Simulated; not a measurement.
**YbSn: a line through an energy map**

Aim: follow the energy of YbSn (P4/mmm, No. 123; 2 atoms in the cell) along one coordinate, lattice constant c, with the other held at lattice constant a (and b) = 3.232 Å.

Method: DFT PBE, scalar-relativistic, plane waves, PAW.

## 1. The structure to begin with

It takes space group P4/mmm (No. 123, tetragonal). The conventional cell has a = 3.475 Å, b = 3.475 Å, c = 4.477 Å, α = 90.00°, β = 90.00°, γ = 90.00°. Yb (site symmetry 4/mmm) has 8 Sn at 3.32 Å and 4 Yb at 3.47 Å as nearest neighbours. Sn (site symmetry 4/mmm) has 8 Yb at 3.32 Å and 4 Sn at 3.47 Å as nearest neighbours.

Coordinates:

```cif
data_structure
_symmetry_space_group_name_H-M 'P 1'
_symmetry_Int_Tables_number 1
_cell_length_a 3.4747
_cell_length_b 3.4747
_cell_length_c 4.4770
_cell_angle_alpha 90.000
_cell_angle_beta 90.000
_cell_angle_gamma 90.000
_cell_volume 54.05
loop_
_atom_site_label
_atom_site_type_symbol
_atom_site_fract_x
_atom_site_fract_y
_atom_site_fract_z
_atom_site_occupancy
Yb1 Yb 0.00000 0.00000 0.00000 1
Sn1 Sn 0.50000 0.50000 0.50000 1
```

It is the result of an earlier relaxation at this level (volume 27.03 Å³/atom; gap on the mesh: none (metal)).

## 2. The scan

The energy is mapped over the lattice constants a and c of the conventional cell.

The axes are (1) lattice constant a (and b): 7 values from 3.232 to 3.718 Å; (2) lattice constant c: 7 values from 3.940 to 5.014 Å.

Nothing else is relaxed (symmetry fixes all fractional coordinates). Energies count from the relaxed crystal. Points are written as (first, second).

## 3. Grid point (3.232 Å, 4.119 Å)

Input file input.yaml:

```yaml
crystal:
  lattice:
    - [3.2315, 0.0, 0.0]
    - [0.0, 3.2315, 0.0]
    - [0.0, 0.0, 4.1189]
  atoms:
    - { symbol: Yb, position: [0.0, 0.0, 0.0] }
    - { symbol: Sn, position: [0.5, 0.5, 0.5] }
basis:
  ecutwfc: 420
kpoints:
  mp_grid: { grid: [14, 14, 10] }
hamiltonian:
  xc: pbe
scf:
  occupations: { method: gaussian, width: 0.15 }
output:
  forces: true
  stress: true
  eigenvalues: true
  write_density: true
  write_potential: true
  elf: true
  volumetric_format: npy
```

The run is started by

```console
$ dft run input.yaml --threads 2 --pin off --max-ram 5120MiB --backend cpu --events-out ev --progress --plain --runs-dir out
```

Standard output, cut to the lines that bear on the results:

```text
Warning: RAYON_NUM_THREADS=2 ignored (pool sized by the plan → 2); use --threads N
[...]
Pseudopotentials: kind: paw
Pseudopotential: Yb, paw, valence charge 24, recommended cutoff 420 eV (normal), Yb.paw
Pseudopotential: Sn, paw, valence charge 14, recommended cutoff 420 eV (normal), Sn.paw
Functional definition: PBE
[...]
Crystal: 2 atoms, lattice volume = 43.012 Å³
Basis set: ecut = 420 eV, 845 PW (Γ), exchange–correlation on 48×48×60 points (8 copies of the dense FFT grid, shifted against one another)
Bands: 23, of which v1, the nominal top of the filled ones, is band 19 counted from 1 (18 counted from 0)
Symmetry: 16 space group operations
Space group: P4/mmm (ITA 123), of the structure as read, at distance tolerance 3.5e-5 Å
k-points: 216 of 1960
[...]
SCF iter   1: F=—  HF=-19819.998789 eV  |F-HF|=—  |Δ(HF+E_count)|=         —  Δρ=7.85e-3  dr2=2.18e-2  ethr=1.77e-3  ⟨swp⟩=5.7  Hψ=22612  notcnv=0
[...]
SCF iter   8: F=-19819.993364 eV  HF=-19819.993364 eV  |F-HF|=7.84e-9  |Δ(HF+E_count)|=   4.38e-8  Δρ=4.63e-6  dr2=1.11e-8  ethr=2.63e-10  ⟨swp⟩=10.8  Hψ=42744  notcnv=0
[...]
SCF converged after 8 iterations
Free energy (F): -19819.993364 eV
[...]
E sigma→0 (E₀):  -19819.985401 eV
Entropy (-TS):   -0.015926 eV (-7.963 meV/atom)
Fermi energy:    16.711981 eV
[...]
--- Forces (eV/Å), atoms counted from 1 ---
  atom   1  Yb    -0.00000000    -0.00000000     0.00000000
  atom   2  Sn     0.00000000     0.00000000     0.00000000
[...]
--- Stress (GPa, compression-positive) ---
       16.568920       0.000000       0.000000
        0.000000      16.568920       0.000000
        0.000000       0.000000      18.967029
  P = ⅓ Tr σ = 17.3683 GPa (173.683 kbar)
--- Band table (eV; the first three rows and the last of 216) ---
  k-point 0: bands = ["-34.8135", "-7.2434", "-6.9168", "-6.9168", "-4.7573", "-4.5770", "-4.5342", "-4.5201", "-4.5201", "5.9953", "15.6174", "15.7179", "16.0373", "16.1125", "16.1125", "16.1266", "16.1266", "16.1522", "16.9127", "16.9714", "20.9358", "20.9358", "22.0467"]
[...]
```

Run time: 6.9 s. Hardware: 2 threads of Arm Neoverse V2, shared host; peak memory 0.46 GiB.

Density in the ac plane at y = 0.000 (fractional), which holds Yb.

Ten even steps from ' ' (0.08 e/Å³) to '@' (41.03 e/Å³):
```
##**--..                      ..--**
==--::                          ::--
....                              ..
                                    
                                    
                                    
                                    
                                    
                                    
                                    
                                    
                                    
                                    
                                    
                                    
                                    
....                              ..
==--::                          ::--
##**--..                      ..--**
@@%%==::                      ::==%%
```
Columns run along a and rows up along c, over one cell in 18 and 20 even steps from the bottom left corner. Atoms in the plane (fractional): Yb at (0.00, 0.00).

ELF in the same plane.

Values, 12 rows by 10 columns:
```
0.78 0.80 0.66 0.27 0.08 0.09 0.08 0.27 0.66 0.80
0.70 0.63 0.39 0.13 0.13 0.20 0.13 0.13 0.39 0.63
0.26 0.20 0.11 0.12 0.26 0.35 0.26 0.12 0.11 0.20
0.06 0.07 0.12 0.25 0.38 0.42 0.38 0.25 0.12 0.07
0.11 0.15 0.24 0.35 0.41 0.42 0.41 0.35 0.24 0.15
0.17 0.20 0.29 0.36 0.40 0.42 0.40 0.36 0.29 0.20
0.11 0.15 0.24 0.35 0.41 0.42 0.41 0.35 0.24 0.15
0.06 0.07 0.12 0.25 0.38 0.42 0.38 0.25 0.12 0.07
0.26 0.20 0.11 0.12 0.26 0.35 0.26 0.12 0.11 0.20
0.70 0.63 0.39 0.13 0.13 0.20 0.13 0.13 0.39 0.63
0.78 0.80 0.66 0.27 0.08 0.09 0.08 0.27 0.66 0.80
0.61 0.76 0.73 0.36 0.08 0.06 0.08 0.36 0.73 0.76
```
Columns run along a and rows up along c, over one cell in 10 and 12 even steps from the bottom left corner. Atoms in the plane (fractional): Yb at (0.00, 0.00).

Both are smooth PAW fields of the valence electrons: close to the nuclei they are not physical.

Outside the cores ELF peaks at 0.60 beside Sn, off the lines to its neighbours, 1.5 Å from Sn.

On the map this point reads 244 meV/atom.

## 4. Point (3.232 Å, 4.298 Å)

input.yaml, as its differences from that of step 3:

```diff
@@ -4,3 +4,3 @@
     - [0.0, 3.2315, 0.0]
-    - [0.0, 0.0, 4.1189]
+    - [0.0, 0.0, 4.2979]
   atoms:
@@ -20,5 +20 @@
   eigenvalues: true
-  write_density: true
-  write_potential: true
-  elf: true
-  volumetric_format: npy
```

The run is started by

```console
$ dft run input.yaml --threads 2 --pin off --max-ram 5120MiB --backend cpu --events-out ev --progress --plain --runs-dir out
```

Standard output, cut to the lines that bear on the results:

```text
[...]
SCF converged after 8 iterations
Free energy (F): -19820.174784 eV
[...]
E sigma→0 (E₀):  -19820.167623 eV
Entropy (-TS):   -0.014322 eV (-7.161 meV/atom)
Fermi energy:    15.942285 eV
[...]
--- Forces (eV/Å), atoms counted from 1 ---
  atom   1  Yb     0.00000000     0.00000000     0.00000000
  atom   2  Sn    -0.00000000    -0.00000000     0.00000000
[...]
--- Stress (GPa, compression-positive) ---
       12.834004       0.000000       0.000000
        0.000000      12.834004       0.000000
        0.000000       0.000000      12.156967
  P = ⅓ Tr σ = 12.6083 GPa (126.083 kbar)
--- Band table (eV; the first three rows and the last of 216) ---
  k-point 0: bands = ["-35.6109", "-8.0306", "-7.7183", "-7.7183", "-5.5026", "-5.3141", "-5.2766", "-5.2583", "-5.2583", "5.4127", "14.7014", "14.7797", "15.3006", "15.3716", "15.3716", "15.4049", "15.4049", "15.4220", "15.8656", "16.3071", "20.2651", "20.2651", "21.2074"]
[...]
```

Wall time 5.4 s (2 threads of Arm Neoverse V2, shared host); peak memory 0.46 GiB.

That is 154 meV/atom from the zero.

## 5. Grid point (3.232 Å, 4.477 Å)

input.yaml, as its differences from that of step 4:

```diff
@@ -4,3 +4,3 @@
     - [0.0, 3.2315, 0.0]
-    - [0.0, 0.0, 4.2979]
+    - [0.0, 0.0, 4.4770283489]
   atoms:
```

The run is started by

```console
$ dft run input.yaml --threads 2 --pin off --max-ram 5120MiB --backend cpu --events-out ev --progress --plain --runs-dir out
```

Standard output, cut to the lines that bear on the results:

```text
[...]
SCF converged after 8 iterations
Free energy (F): -19820.279443 eV
[...]
E sigma→0 (E₀):  -19820.271848 eV
Entropy (-TS):   -0.015189 eV (-7.595 meV/atom)
Fermi energy:    15.229171 eV
[...]
--- Forces (eV/Å), atoms counted from 1 ---
  atom   1  Yb     0.00000000    -0.00000000     0.00000000
  atom   2  Sn     0.00000000     0.00000000     0.00000000
[...]
--- Stress (GPa, compression-positive) ---
        9.978772       0.000000       0.000000
        0.000000       9.978772       0.000000
        0.000000       0.000000       5.983024
  P = ⅓ Tr σ = 8.6469 GPa (86.469 kbar)
--- Band table (eV; the first three rows and the last of 216) ---
  k-point 0: bands = ["-36.3580", "-8.7654", "-8.4676", "-8.4676", "-6.2023", "-6.0111", "-5.9744", "-5.9540", "-5.9540", "4.8746", "13.7885", "13.8766", "14.6032", "14.6725", "14.6725", "14.7168", "14.7168", "14.7300", "14.9792", "15.6801", "19.6519", "19.6519", "20.4527"]
[...]
```

Run time: 5.4 s. Hardware: 2 threads of Arm Neoverse V2, shared host; peak memory 0.47 GiB.

On the map this point reads 101 meV/atom.

## 6. Changing settings: ecutrho_ratio 12, n_extra_bands 4

input.yaml, as its differences from that of step 5:

```diff
@@ -10,2 +10,3 @@
   ecutwfc: 420
+  ecutrho_ratio: 12
 kpoints:
@@ -16,5 +17,6 @@
   occupations: { method: gaussian, width: 0.15 }
+  n_extra_bands: 4
 output:
   forces: true
+  eigenvalues: true
   stress: true
-  eigenvalues: true
```

The run is started by

```console
$ dft run input.yaml --threads 2 --pin off --max-ram 5120MiB --backend cpu --events-out ev --progress --plain --runs-dir out
```

Standard output, cut to the lines that bear on the results:

```text
Warning: RAYON_NUM_THREADS=2 ignored (pool sized by the plan → 2); use --threads N
scf.n_extra_bands = 4 over 19 filled bands (N_el = 38.0): the run solves 23 bands
[...]
Pseudopotentials: kind: paw
Pseudopotential: Yb, paw, valence charge 24, recommended cutoff 420 eV (normal), Yb.paw
Pseudopotential: Sn, paw, valence charge 14, recommended cutoff 420 eV (normal), Sn.paw
Functional definition: PBE
[...]
Crystal: 2 atoms, lattice volume = 46.752 Å³
Basis set: ecut = 420 eV, 919 PW (Γ), exchange–correlation on 80×80×108 points (8 copies of the dense FFT grid, shifted against one another)
Bands: 23, of which v1, the nominal top of the filled ones, is band 19 counted from 1 (18 counted from 0)
Symmetry: 16 space group operations
Space group: P4/mmm (ITA 123), of the structure as read, at distance tolerance 3.6e-5 Å
k-points: 216 of 1960
[...]
SCF iter   8: F=-19820.279443 eV  HF=-19820.279443 eV  |F-HF|=5.35e-9  |Δ(HF+E_count)|=   1.27e-8  Δρ=4.63e-6  dr2=1.14e-8  ethr=2.63e-10  ⟨swp⟩=6.9  Hψ=26413  notcnv=0
[...]
SCF converged after 8 iterations
Free energy (F): -19820.279443 eV
[...]
E sigma→0 (E₀):  -19820.271848 eV
Entropy (-TS):   -0.015189 eV (-7.595 meV/atom)
Fermi energy:    15.229171 eV
[...]
--- Forces (eV/Å), atoms counted from 1 ---
  atom   1  Yb     0.00000000     0.00000000     0.00000000
  atom   2  Sn     0.00000000     0.00000000     0.00000000
[...]
--- Stress (GPa, compression-positive) ---
        9.978766       0.000000       0.000000
        0.000000       9.978766       0.000000
        0.000000       0.000000       5.983015
  P = ⅓ Tr σ = 8.6468 GPa (86.468 kbar)
--- Band table (eV; the first three rows and the last of 216) ---
  k-point 0: bands = ["-36.3580", "-8.7654", "-8.4676", "-8.4676", "-6.2023", "-6.0111", "-5.9744", "-5.9540", "-5.9540", "4.8746", "13.7885", "13.8766", "14.6032", "14.6725", "14.6725", "14.7168", "14.7168", "14.7300", "14.9792", "15.6801", "19.6519", "19.6519", "20.4527"]
[...]
```

It took 6.5 s on 2 threads of Arm Neoverse V2, shared host; peak memory 0.54 GiB.

| run | ending | energy change | pressure (GPa) | gap (eV) | force (eV/Å) | cycles | time |
| --- | --- | --- | --- | --- | --- | --- | --- |
| step 5 | converged | 0 | 8.6 | 0.00 | 0.00 | 8 | 5.4 s |
| variant | converged | 0.0 meV/atom | 8.6 | 0.00 | 0.00 | 8 | 6.5 s |

Changing the numerical grids hardly moves the energy: 0.0 meV/atom.

## 7. Grid point (3.232 Å, 4.656 Å)

input.yaml, as its differences from that of step 5:

```diff
@@ -4,3 +4,3 @@
     - [0.0, 3.2315, 0.0]
-    - [0.0, 0.0, 4.4770283489]
+    - [0.0, 0.0, 4.6561]
   atoms:
```

The run is started by

```console
$ dft run input.yaml --threads 2 --pin off --max-ram 5120MiB --backend cpu --events-out ev --progress --plain --runs-dir out
```

Standard output, cut to the lines that bear on the results:

```text
[...]
SCF converged after 7 iterations
Free energy (F): -19820.320171 eV
[...]
E sigma→0 (E₀):  -19820.311688 eV
Entropy (-TS):   -0.016966 eV (-8.483 meV/atom)
Fermi energy:    14.560035 eV
[...]
--- Forces (eV/Å), atoms counted from 1 ---
  atom   1  Yb    -0.00000000     0.00000000     0.00000000
  atom   2  Sn     0.00000000     0.00000000     0.00000000
[...]
--- Stress (GPa, compression-positive) ---
        7.562817       0.000000       0.000000
        0.000000       7.562817       0.000000
        0.000000       0.000000       1.176198
  P = ⅓ Tr σ = 5.4339 GPa (54.339 kbar)
--- Band table (eV; the first three rows and the last of 216) ---
  k-point 0: bands = ["-37.0533", "-9.4479", "-9.1648", "-9.1648", "-6.8651", "-6.6706", "-6.6356", "-6.6120", "-6.6120", "4.3738", "12.9138", "13.0147", "13.9486", "14.0152", "14.0152", "14.0725", "14.0725", "14.0800", "14.2173", "15.0895", "19.0861", "19.0861", "19.7725"]
[...]
```

It took 7.3 s on 2 threads of Arm Neoverse V2, shared host; peak memory 0.48 GiB.

Energy on the map's scale: 81 meV/atom.

## 8. The run at (3.232 Å, 4.835 Å)

input.yaml, as its differences from that of step 7:

```diff
@@ -4,3 +4,3 @@
     - [0.0, 3.2315, 0.0]
-    - [0.0, 0.0, 4.6561]
+    - [0.0, 0.0, 4.8352]
   atoms:
@@ -20 +20,5 @@
   eigenvalues: true
+  write_density: true
+  write_potential: true
+  elf: true
+  volumetric_format: npy
```

The run is started by

```console
$ dft run input.yaml --threads 2 --pin off --max-ram 5120MiB --backend cpu --events-out ev --progress --plain --runs-dir out
```

Standard output, cut to the lines that bear on the results:

```text
Warning: RAYON_NUM_THREADS=2 ignored (pool sized by the plan → 2); use --threads N
[...]
Pseudopotentials: kind: paw
Pseudopotential: Yb, paw, valence charge 24, recommended cutoff 420 eV (normal), Yb.paw
Pseudopotential: Sn, paw, valence charge 14, recommended cutoff 420 eV (normal), Sn.paw
Functional definition: PBE
[...]
Crystal: 2 atoms, lattice volume = 50.492 Å³
Basis set: ecut = 420 eV, 1001 PW (Γ), exchange–correlation on 48×48×72 points (8 copies of the dense FFT grid, shifted against one another)
Bands: 23, of which v1, the nominal top of the filled ones, is band 19 counted from 1 (18 counted from 0)
Symmetry: 16 space group operations
Space group: P4/mmm (ITA 123), of the structure as read, at distance tolerance 3.7e-5 Å
k-points: 216 of 1960
[...]
SCF iter   1: F=—  HF=-19820.316109 eV  |F-HF|=—  |Δ(HF+E_count)|=         —  Δρ=5.52e-3  dr2=1.26e-2  ethr=1.77e-3  ⟨swp⟩=5.8  Hψ=22389  notcnv=0
[...]
SCF iter   7: F=-19820.310120 eV  HF=-19820.310120 eV  |F-HF|=2.38e-8  |Δ(HF+E_count)|=   5.45e-7  Δρ=1.19e-5  dr2=6.31e-8  ethr=2.63e-10  ⟨swp⟩=10.1  Hψ=47431  notcnv=0
[...]
SCF converged after 7 iterations
Free energy (F): -19820.310120 eV
[...]
E sigma→0 (E₀):  -19820.301878 eV
Entropy (-TS):   -0.016482 eV (-8.241 meV/atom)
Fermi energy:    13.951365 eV
[...]
--- Forces (eV/Å), atoms counted from 1 ---
  atom   1  Yb    -0.00000000     0.00000000     0.00000000
  atom   2  Sn    -0.00000000    -0.00000000     0.00000000
[...]
--- Stress (GPa, compression-positive) ---
        5.776887       0.000000       0.000000
        0.000000       5.776887       0.000000
        0.000000       0.000000      -2.764884
  P = ⅓ Tr σ = 2.9296 GPa (29.296 kbar)
--- Band table (eV; the first three rows and the last of 216) ---
  k-point 0: bands = ["-37.6947", "-10.0803", "-9.8089", "-9.8089", "-7.4894", "-7.2935", "-7.2586", "-7.2328", "-7.2328", "3.9060", "12.0959", "12.1948", "13.3480", "13.4111", "13.4111", "13.4783", "13.4783", "13.4832", "13.5493", "14.5328", "18.5625", "18.5625", "19.1566"]
[...]
```

Wall time 7.7 s (2 threads of Arm Neoverse V2, shared host); peak memory 0.49 GiB.

Density in the ac plane at y = 0.000 (fractional), which holds Yb.

Values in e/Å³, 12 rows by 8 columns:
```
18.28  7.89  1.05  0.17  0.10  0.17  1.05  7.89
 2.09  1.13  0.31  0.12  0.10  0.12  0.31  1.13
 0.23  0.18  0.12  0.11  0.11  0.11  0.12  0.18
 0.08  0.08  0.10  0.13  0.14  0.13  0.10  0.08
 0.07  0.08  0.11  0.14  0.16  0.14  0.11  0.08
 0.07  0.08  0.11  0.15  0.17  0.15  0.11  0.08
 0.07  0.08  0.11  0.14  0.16  0.14  0.11  0.08
 0.08  0.08  0.10  0.13  0.14  0.13  0.10  0.08
 0.23  0.18  0.12  0.11  0.11  0.11  0.12  0.18
 2.09  1.13  0.31  0.12  0.10  0.12  0.31  1.13
18.28  7.89  1.05  0.17  0.10  0.17  1.05  7.89
41.12 17.17  1.83  0.21  0.10  0.21  1.83 17.17
```
Columns run along a and rows up along c, over one cell in 8 and 12 even steps from the bottom left corner. Atoms in the plane (fractional): Yb at (0.00, 0.00).

ELF in the same plane.

Ten even steps from ' ' (0.05) to '@' (0.80):
```
%%@@@@@@**--          --**@@@@@@
@@@@@@##++..          ..++##@@@@
%%%%##++::    ......    ::++##%%
++==--..    ..::::::..    ..--==
          ..::--==--::..        
        ..::--======--::..      
      ..::--==========--::..    
  ....::----==========----::....
......::--==============--::....
....::::--==============--::::..
......::--==============--::....
  ....::----==========----::....
      ..::--==========--::..    
        ..::--======--::..      
          ..::--==--::..        
++==--..    ..::::::..    ..--==
%%%%##++::    ......    ::++##%%
@@@@@@##++..          ..++##@@@@
%%@@@@@@**--          --**@@@@@@
##%%@@@@##--          --##@@@@%%
```
Columns run along a and rows up along c, over one cell in 16 and 20 even steps from the bottom left corner. Atoms in the plane (fractional): Yb at (0.00, 0.00).

Both are smooth PAW fields of the valence electrons: close to the nuclei they are not physical.

Outside the cores ELF peaks at 0.63 beside Sn, off the lines to its neighbours, 1.6 Å from Sn.

Energy on the map's scale: 86 meV/atom.

## 9. The run at (3.232 Å, 5.014 Å)

input.yaml, as its differences from that of step 8:

```diff
@@ -4,3 +4,3 @@
     - [0.0, 3.2315, 0.0]
-    - [0.0, 0.0, 4.8352]
+    - [0.0, 0.0, 5.0143]
   atoms:
@@ -20,5 +20 @@
   eigenvalues: true
-  write_density: true
-  write_potential: true
-  elf: true
-  volumetric_format: npy
```

The run is started by

```console
$ dft run input.yaml --threads 2 --pin off --max-ram 5120MiB --backend cpu --events-out ev --progress --plain --runs-dir out
```

Standard output, cut to the lines that bear on the results:

```text
Warning: RAYON_NUM_THREADS=2 ignored (pool sized by the plan → 2); use --threads N
[...]
Pseudopotentials: kind: paw
Pseudopotential: Yb, paw, valence charge 24, recommended cutoff 420 eV (normal), Yb.paw
Pseudopotential: Sn, paw, valence charge 14, recommended cutoff 420 eV (normal), Sn.paw
Functional definition: PBE
[...]
Crystal: 2 atoms, lattice volume = 52.362 Å³
Basis set: ecut = 420 eV, 1033 PW (Γ), exchange–correlation on 48×48×72 points (8 copies of the dense FFT grid, shifted against one another)
Bands: 23, of which v1, the nominal top of the filled ones, is band 19 counted from 1 (18 counted from 0)
Symmetry: 16 space group operations
Space group: P4/mmm (ITA 123), of the structure as read, at distance tolerance 3.7e-5 Å
k-points: 216 of 1960
[...]
SCF iter   1: F=—  HF=-19820.266059 eV  |F-HF|=—  |Δ(HF+E_count)|=         —  Δρ=6.09e-3  dr2=1.57e-2  ethr=1.77e-3  ⟨swp⟩=5.7  Hψ=22245  notcnv=0
[...]
SCF iter   8: F=-19820.258969 eV  HF=-19820.258969 eV  |F-HF|=1.19e-8  |Δ(HF+E_count)|=   3.11e-9  Δρ=3.53e-6  dr2=9.37e-9  ethr=1.72e-10  ⟨swp⟩=5.6  Hψ=22893  notcnv=0
[...]
SCF converged after 8 iterations
Free energy (F): -19820.258969 eV
[...]
E sigma→0 (E₀):  -19820.251051 eV
Entropy (-TS):   -0.015835 eV (-7.918 meV/atom)
Fermi energy:    13.382535 eV
[...]
--- Forces (eV/Å), atoms counted from 1 ---
  atom   1  Yb    -0.00000000    -0.00000000     0.00000000
  atom   2  Sn     0.00000000    -0.00000000     0.00000000
[...]
--- Stress (GPa, compression-positive) ---
        4.420254       0.000000       0.000000
        0.000000       4.420254       0.000000
        0.000000       0.000000      -5.831073
  P = ⅓ Tr σ = 1.0031 GPa (10.031 kbar)
--- Band table (eV; the first three rows and the last of 216) ---
  k-point 0: bands = ["-38.2928", "-10.6718", "-10.4104", "-10.4104", "-8.0752", "-7.8799", "-7.8436", "-7.8167", "-7.8167", "3.4688", "11.3415", "11.4156", "12.7895", "12.8479", "12.8479", "12.9227", "12.9227", "12.9270", "12.9448", "14.0039", "18.0773", "18.0773", "18.5493"]
[...]
```

Wall time 7 s (2 threads of Arm Neoverse V2, shared host); peak memory 0.49 GiB.

Energy on the map's scale: 112 meV/atom.

## 10. What came out

```
lattice constant c (Å)  step  energy (meV/atom)  slope (meV/atom per Å)  pressure (GPa)
                 3.940     –                376                    −847            23.1
                 4.119     3                244                    −618            17.4
                 4.298     4                154                    −396            12.6
                 4.477     5                101                    −195             8.6
                 4.656     7                 81                     −38             5.4
                 4.835     8                 86                      90             2.9
                 5.014     9                112                     190             1.0
```

Energies count from the relaxed crystal. Rows without a step come from runs not printed here or follow by symmetry. Slopes come from the forces and the stress, not from differences of energies.

| run | outcome |
| --- | --- |
| step 6, run with ecutrho_ratio 12, n_extra_bands 4 (against step 5) | 0.0 meV/atom |

What this shows: Along the line the energy is lowest at 4.656 Å, 81 meV/atom from the zero. A fit to energies and slopes at the lowest point and its two neighbours puts the minimum at 4.7063 Å, with a curvature of about 750 meV/atom per Å². The highest point, at 3.940 Å, lies 294 meV/atom above the lowest. This is one cut through a surface in two coordinates; the map's lowest point lies off it. These runs have no spin-orbit coupling; with Yb it would split and shift bands.
